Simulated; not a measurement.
# LaO4: the cost of one run

Method: DFT PBE, scalar-relativistic, plane waves, PAW.

## Step 1: The system as given

The structure is tetragonal, space group I4/m (No. 87). Conventional cell: a = 5.730 Å, b = 5.730 Å, c = 3.569 Å, α = 90.00°, β = 90.00°, γ = 90.00°. La (site symmetry 4/m) has 12 O at 2.54 to 2.56 Å as nearest neighbours. O (site symmetry m) has 3 La at 2.54 to 2.56 Å and 9 O at 2.54 to 2.56 Å as nearest neighbours.

As a file:

```xyz
5
Lattice="-2.8652 2.8652 1.7845 2.8652 -2.8652 1.7845 2.8652 2.8652 -1.7845" Properties=species:S:1:pos:R:3 pbc="T T T"
La    0.0000    0.0000    0.0000
O     1.1461    2.2922    0.0000
O     3.4383    1.1461    0.0000
O     1.7191    0.5730    1.7845
O    -0.5730    1.7191    1.7845
```

Recipe of the guess: species swapped into a database cell of YbAu4 (I4/m, No. 87), with La on the Yb sites and O on the Au sites. Lengths come from tabulated atomic sizes and are only a guess.

## Step 2: A first look at the guess

input.yaml reads:

```yaml
crystal:
  lattice:
    - [-2.86523835, 2.86523835, 1.78450568]
    - [2.86523835, -2.86523835, 1.78450568]
    - [2.86523835, 2.86523835, -1.78450568]
  atoms:
    - { symbol: La, position: [0.0, 0.0, 0.0] }
    - { symbol: O, position: [0.40000001, 0.20000001, 0.60000002] }
    - { symbol: O, position: [0.20000001, 0.59999999, 0.8] }
    - { symbol: O, position: [0.59999999, 0.79999999, 0.39999998] }
    - { symbol: O, position: [0.79999999, 0.40000001, 0.2] }
basis:
  ecutwfc: 420
kpoints:
  mp_grid: { grid: [6, 6, 6] }
hamiltonian:
  xc: pbe
scf:
  occupations: { method: gaussian, width: 0.1 }
  lower_state_search: "off"
output:
  forces: true
  stress: true
  eigenvalues: true
```

Started as:

```bash
$ dft run input.yaml --threads 1 --pin off --max-ram 2560MiB --backend cpu --events-out ev --progress --plain --runs-dir out
```

**Question.** How long does this run take on 1 thread of AMD EPYC 7R43 (Zen 3), shared host, and how much memory does it need?

About 3.4 s, with a peak of 0.4 GiB.
